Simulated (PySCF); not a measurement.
# RbI (SMILES [Rb][I]) at 6 levels

Aim: a comparison of 6 runs (HF/3-21G, BHLYP/def2-TZVPP, M06-L/def2-TZVPP, PBE/def2-TZVPP, PBE0/def2-TZVPP, SVWN5/def2-TZVPP) of RbI. The job is set up through a Python script.

The calculation is run with PySCF 2.14.0.

2 further runs of the same task are left out: 2 set aside as unsound or not needed.

**1. The structure to begin with**

The species is RbI (2 atoms), meant as a singlet with charge 0. As SMILES, `[Rb][I]`. The bond length is the measured one.

Bond lengths: Rb1–I2 3.177 Å.

**2. The energy at HF/3-21G (run 1)**

File calc.py:

```python
from pyscf import gto

mol = gto.M(
    atom='''
Rb   0.000000   0.000000   0.000000
I    0.000000   0.000000   3.176879
''',
    max_memory=1860,
    basis='3-21g',
    verbose=3,
    charge=0,
)

mf = mol.RHF()
mf.conv_tol = 1e-10
mf.kernel()
if not mf.converged:
    mf = mf.newton().run(mf.mo_coeff, mf.mo_occ)

e_final = mf.e_tot
print(f'total energy: {e_final:.8f} hartree')
```

Started as:

```
$ OMP_NUM_THREADS=1 python calc.py
```

Log:

```text
converged SCF energy = -9812.09353122382
total energy: -9812.09353122 hartree
```

Wall time 1.5 s (1 thread of Intel Xeon at 2.70GHz, shared host); peak memory 0.13 GiB.

**3. A single-point energy at BHLYP/def2-TZVPP (core potential) (run 2)**

File input.py:

```python
# RbI
from pyscf import gto, dft

mol = gto.M(
    atom=[
    ('Rb', (0.000000, 0.000000, 0.000000)),
    ('I', (0.000000, 0.000000, 3.176879)),
],
    spin=0,
    max_memory=1860,
    verbose=4,
    ecp='def2-svp',
    basis='def2-tzvpp',
)

mf = dft.RKS(mol, xc='bhandhlyp')
mf.conv_tol = 1e-10
mf.grids.level = 5
mf.kernel()
if not mf.converged:
    mf = mf.newton().run(mf.mo_coeff, mf.mo_occ)

e_tot = mf.e_tot
print(f'total energy: {e_tot:.8f} hartree')
```

Started as:

```
$ OMP_NUM_THREADS=1 python input.py
```

Log:

```text
PySCF version 2.14.0

[INPUT] num. atoms = 2
[INPUT] num. electrons = 34
[INPUT] charge = 0
[INPUT] spin (= nelec alpha-beta = 2S) = 0
[INPUT] symmetry False subgroup None
[INPUT] Mole.unit = angstrom
[INPUT] Symbol           X                Y                Z      unit          X                Y                Z       unit  Magmom
[INPUT]  1 Rb     0.000000000000   0.000000000000   0.000000000000 AA    0.000000000000   0.000000000000   0.000000000000 Bohr   0.0
[INPUT]  2 I      0.000000000000   0.000000000000   3.176879000000 AA    0.000000000000   0.000000000000   6.003431240882 Bohr   0.0

nuclear repulsion = 37.4785670014502
number of shells = 30
number of NR pGTOs = 145
number of NR cGTOs = 90
basis = def2-tzvpp
ecp = def2-svp

[... 57 lines left out ...]
converged SCF energy = -321.798161760728
total energy: -321.79816176 hartree
```

It took 11 s on 1 thread of Intel Xeon at 2.70GHz, shared host; peak memory 0.42 GiB.

Runs 3 to 4 aren't shown in full; the table further down has their settings and results.

**4. The energy at PBE0/def2-TZVPP (core potential) (run 5)**

File calc.py:

```python
from pyscf import gto, dft

molecule = gto.M(
    atom='Rb 0.000000 0.000000 0.000000; I 0.000000 0.000000 3.176879',
    max_memory=1860,
    basis='def2-tzvpp',
    ecp='def2-svp',
    charge=0,
    verbose=3,
)

mf = dft.RKS(molecule, xc='pbe0')
mf.grids.level = 5
mf.conv_tol = 1e-10
mf.kernel()
if not mf.converged:
    mf = mf.newton().run(mf.mo_coeff, mf.mo_occ)

energy = mf.e_tot
print('Final energy', energy)
```

Started as:

```
$ OMP_NUM_THREADS=1 python calc.py
```

Log:

```text
converged SCF energy = -321.898915515908
Final energy -321.8989155159079
```

Wall time 14 s (1 thread of Intel Xeon at 2.70GHz, shared host); peak memory 0.42 GiB.

**5. A single-point energy at SVWN5/def2-TZVPP (core potential) (run 6)**

File mol.xyz:

```xyz
2
IRb
Rb     0.000000     0.000000     0.000000
I      0.000000     0.000000     3.176879
```

File input.py:

```python
# RbI
from pyscf import gto, dft

molecule = gto.M(
    atom='mol.xyz',
    basis='def2-tzvpp',
    verbose=4,
    ecp={'Rb': 'def2-svp', 'I': 'def2-svp'},
    max_memory=1860,
    spin=0,
)

ks = dft.RKS(molecule)
ks.xc = 'svwn'
ks.grids.level = 5
ks.conv_tol = 1e-10
ks.kernel()
if not ks.converged:
    ks = ks.newton().run(ks.mo_coeff, ks.mo_occ)

e_tot = ks.e_tot
print('E = %.10f Eh' % e_tot)
```

Started as:

```
$ OMP_NUM_THREADS=1 python input.py
```

Log:

```text
PySCF version 2.14.0

[INPUT] num. atoms = 2
[INPUT] num. electrons = 34
[INPUT] charge = 0
[INPUT] spin (= nelec alpha-beta = 2S) = 0
[INPUT] symmetry False subgroup None
[INPUT] Mole.unit = angstrom
[INPUT] Symbol           X                Y                Z      unit          X                Y                Z       unit  Magmom
[INPUT]  1 Rb     0.000000000000   0.000000000000   0.000000000000 AA    0.000000000000   0.000000000000   0.000000000000 Bohr   0.0
[INPUT]  2 I      0.000000000000   0.000000000000   3.176879000000 AA    0.000000000000   0.000000000000   6.003431240882 Bohr   0.0

nuclear repulsion = 37.4785670014502
number of shells = 30
number of NR pGTOs = 145
number of NR cGTOs = 90
basis = def2-tzvpp
ecp = {'Rb': 'def2-svp', 'I': 'def2-svp'}

[... 59 lines left out ...]
converged SCF energy = -321.382943348696
E = -321.3829433487 Eh
```

It took 5.4 s on 1 thread of Intel Xeon at 2.70GHz, shared host; peak memory 0.29 GiB.

**6. All runs side by side**

```
run                              level  core potential  integration grid   energy (Eh)  dipole moment (D)  HOMO energy (eV)  LUMO energy (eV)  wall time
  1                           HF/3-21G               –                 –  -9812.093531              13.73             -7.21             -0.53      1.5 s
  2  BHLYP/def2-TZVPP (core potential)        def2-svp                 5   -321.798162              11.75             -6.27             -1.23       11 s
  3  M06-L/def2-TZVPP (core potential)        def2-svp                 5   -322.055714              11.82             -4.29             -1.52       15 s
  4    PBE/def2-TZVPP (core potential)        def2-svp                 5   -321.869800              11.05             -4.40             -2.01       13 s
  5   PBE0/def2-TZVPP (core potential)        def2-svp                 5   -321.898916              11.50             -5.40             -1.50       14 s
  6  SVWN5/def2-TZVPP (core potential)        def2-svp                 5   -321.382943              11.04             -4.57             -2.00      5.4 s
```

**7. What came out**

| quantity | value |
| --- | --- |
| run 6: total energy | -321.38294 Eh |
| run 6: dipole moment | 11.04 D |
| run 6: HOMO energy | -4.57 eV |
| run 6: LUMO energy | -2.00 eV |
| run 6: HOMO–LUMO gap | 2.57 eV |

The dipole moment (its size) runs from 11.04 D (SVWN5/def2-TZVPP) to 13.73 D (HF/3-21G). The two ends differ in method and basis and core potential. The HOMO–LUMO gap runs from 2.39 eV (PBE/def2-TZVPP) to 6.68 eV (HF/3-21G). Totals of different functionals can't be ranked against each other. Some runs of one species differ in core potentials or relativity; totals across that change don't compare. In run 1 relativity is left out where basis or elements ask for it. All runs together took 60 s, the longest 15 s.
